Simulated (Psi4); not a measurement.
# HSE06/6-31G(d) (spherical functions) run of C2F6 (SMILES FC(F)(F)C(F)(F)F)

Aim: the energy change on altering one bond length of C2F6 at HSE06/6-31G* (spherical functions), from 2 runs. 

Program for the calculation: Psi4 1.11.

**1. The system as given**

The species is C2F6 (8 atoms), meant as a singlet with charge 0. As SMILES, `FC(F)(F)C(F)(F)F`. Geometry: relaxed at PBE0-D4/def2-TZVP.

Bond lengths: F1–C2 1.325 Å, C2–F3 1.325 Å, C2–F4 1.325 Å, C2–C5 1.549 Å, C5–F6 1.325 Å, C5–F7 1.325 Å, C5–F8 1.325 Å. Some angles: F1–C2–F3 109.1°, F1–C2–F4 109.1°, F1–C2–C5 109.8°, F3–C2–F4 109.1°, F3–C2–C5 109.8°, F4–C2–C5 109.8°, C2–C5–F6 109.8°, C2–C5–F7 109.8°, C2–C5–F8 109.8°, F6–C5–F7 109.1°.

**2. The energy at HSE06/6-31G(d) (spherical functions)**

File c2f6.dat:

```
memory 2200 mb

molecule system {
  F      1.065570    -0.767260     1.152000
  C      0.662650    -0.397300    -0.054910
  F      1.596070     0.361280    -0.610920
  F      0.478560    -1.476610    -0.801220
  C     -0.662670     0.397270     0.054890
  F     -0.477000     1.479670     0.796360
  F     -1.068680     0.762200    -1.152500
  F     -1.594500    -0.359250     0.616310
  symmetry c1
}

set basis 6-31G*
set puream true
set e_convergence 1e-09
set d_convergence 1e-08
set scf_type pk
set dft_radial_points 99
set dft_spherical_points 590

e_tot, wfn = energy("hse06", return_wfn=True)
oeprop(wfn, "DIPOLE", "MAYER_INDICES", "WIBERG_LOWDIN_INDICES", title="HSE06")
```

The run is started by

```sh
$ psi4 -i c2f6.dat -o c2f6.out -n 1
```

c2f6.out:

```text
[...]
  Running in c1 symmetry.
[...]
  Nuclear repulsion =  464.042411859137815
[...]
  Multiplicity = 1
[...]
  Nalpha       = 33
  Nbeta        = 33
[...]
    Number of basis functions: 112
[...]
   @RKS iter   1:  -674.58713819133607   -4.15371e-02   5.04107e-03 DIIS/ADIIS
[...]
   @RKS iter   9:  -674.68035020370849    2.66027e-11   8.32062e-09 DIIS
[...]
    Orbital Energies [Eh]
    ---------------------
    Doubly Occupied:
       1A    -24.823754     2A    -24.823750     3A    -24.823732
       4A    -24.823731     5A    -24.823697     6A    -24.823695
       7A    -10.491699     8A    -10.491548     9A     -1.373726
      10A     -1.349747    11A     -1.274517    12A     -1.274512
      13A     -1.263918    14A     -1.263914    15A     -0.800336
      16A     -0.704046    17A     -0.652172    18A     -0.635054
      19A     -0.635052    20A     -0.605195    21A     -0.605193
      22A     -0.507723    23A     -0.494720    24A     -0.494719
      25A     -0.483706    26A     -0.483706    27A     -0.463791
      28A     -0.463789    29A     -0.439652    30A     -0.439650
      31A     -0.432569    32A     -0.425728    33A     -0.380610
[...]
  @RKS Final Energy:  -674.68035020370849
   => Energetics <=
    Nuclear Repulsion Energy =            464.0424118591378146
    One-Electron Energy =               -1861.1235720872534785
    Two-Electron Energy =                 778.8900154146597288
    DFT Exchange-Correlation Energy =     -56.4892053902527209
    Empirical Dispersion Energy =           0.0000000000000000
    VV10 Nonlocal Energy =                  0.0000000000000000
    Total Energy =                       -674.6803502037084854
[...]
 Multipole Moments:
 ------------------------------------------------------------------------------------
     Multipole            Electronic (a.u.)      Nuclear  (a.u.)        Total (a.u.)
 ------------------------------------------------------------------------------------
 L = 1.  Multiply by 2.5417464519 to convert [e a0] to [Debye]
 Dipole X            :         -0.0000379           -0.0000131           -0.0000510
 Dipole Y            :         -0.0000519           -0.0000197           -0.0000716
 Dipole Z            :         -0.0000460           -0.0000148           -0.0000607
 Magnitude           :                                                    0.0001068
[...]
```

Run time: 25 s. Hardware: 1 thread of Intel Xeon 6975P-C (Granite Rapids), shared host; peak memory 0.97 GiB.

**3. The distorted shape**

File job.in:

```
memory 2200 MB

molecule {
  0 1
  F      1.157617    -0.227594     1.525163
  C      0.754697     0.142366     0.318253
  F      1.688117     0.900946    -0.237757
  F      0.478560    -1.476610    -0.801220
  C     -0.570623     0.936936     0.428053
  F     -0.384953     2.019336     1.169523
  F     -0.976633     1.301866    -0.779337
  F     -1.502453     0.180416     0.989473
  symmetry c1
}

set {
  basis                6-31G*
  puream               true
  e_convergence        1e-09
  d_convergence        1e-08
  scf_type             pk
  dft_radial_points    99
  dft_spherical_points 590
}

e_tot, wfn = energy("hse06", return_wfn=True)
oeprop(wfn, "WIBERG_LOWDIN_INDICES", "LOWDIN_CHARGES", "DIPOLE")
print_variables()
```

The run is started by

```sh
$ psi4 -n 1 job.in job.out
```

job.out:

```text
[...]
  Running in c1 symmetry.
[...]
  Nuclear repulsion =  440.564125346087621
[...]
  Multiplicity = 1
[...]
  Nalpha       = 33
  Nbeta        = 33
[...]
    Number of basis functions: 112
[...]
   @RKS iter   1:  -674.37624528295737   -3.21767e-01   6.31013e-03 DIIS/ADIIS
[...]
   @RKS iter  13:  -674.56637496728661   -4.66116e-12   2.07896e-09 DIIS
[...]
    Orbital Energies [Eh]
    ---------------------
    Doubly Occupied:
       1A    -24.874550     2A    -24.874517     3A    -24.849913
       4A    -24.837322     5A    -24.837240     6A    -24.725769
       7A    -10.523429     8A    -10.522673     9A     -1.387328
      10A     -1.364656    11A     -1.308539    12A     -1.289593
      13A     -1.281423    14A     -1.093234    15A     -0.825315
      16A     -0.721621    17A     -0.663721    18A     -0.652521
      19A     -0.643078    20A     -0.621481    21A     -0.581321
      22A     -0.532196    23A     -0.509551    24A     -0.502938
      25A     -0.502792    26A     -0.485146    27A     -0.470845
      28A     -0.461194    29A     -0.444026    30A     -0.436906
      31A     -0.372913    32A     -0.345524    33A     -0.345271
[...]
  @RKS Final Energy:  -674.56637496728661
   => Energetics <=
    Nuclear Repulsion Energy =            440.5641253460876214
    One-Electron Energy =               -1814.0170054340997012
    Two-Electron Energy =                 755.2111155948391570
    DFT Exchange-Correlation Energy =     -56.3246104741136477
    Empirical Dispersion Energy =           0.0000000000000000
    VV10 Nonlocal Energy =                  0.0000000000000000
    Total Energy =                       -674.5663749672866061
[...]
 Multipole Moments:
 ------------------------------------------------------------------------------------
     Multipole            Electronic (a.u.)      Nuclear  (a.u.)        Total (a.u.)
 ------------------------------------------------------------------------------------
 L = 1.  Multiply by 2.5417464519 to convert [e a0] to [Debye]
 Dipole X            :          0.1089809            0.0150893            0.1240702
 Dipole Y            :          0.7306076            0.0885249            0.8191325
 Dipole Z            :          0.5004054            0.0612112            0.5616166
 Magnitude           :                                                    1.0008919
[...]
```

Wall time 32 s (1 thread of Intel Xeon 6975P-C (Granite Rapids), shared host); peak memory 1.1 GiB.

**4. Outcome**

At HSE06/6-31G* (spherical functions):

| quantity | value |
| --- | --- |
| first shape: total energy | -674.68035 Eh |
| first shape: dipole moment | 0.00 D |
| first shape: HOMO energy | -10.36 eV |
| first shape: LUMO energy | 2.57 eV |
| first shape: HOMO–LUMO gap | 12.93 eV |
| distorted shape: total energy | -674.56637 Eh |
| distorted shape: dipole moment | 2.54 D |
| distorted shape: HOMO energy | -9.40 eV |
| distorted shape: LUMO energy | -3.78 eV |
| distorted shape: HOMO–LUMO gap | 5.61 eV |
| energy change with the C2–F4 bond stretched from 1.325 to 1.988 Å | 3.101 eV |

**Reading.** With the C2–F4 bond stretched from 1.325 to 1.988 Å the energy rises by 3.10 eV (299 kJ/mol). The first shape isn't relaxed at this level, so the change isn't measured from a minimum.
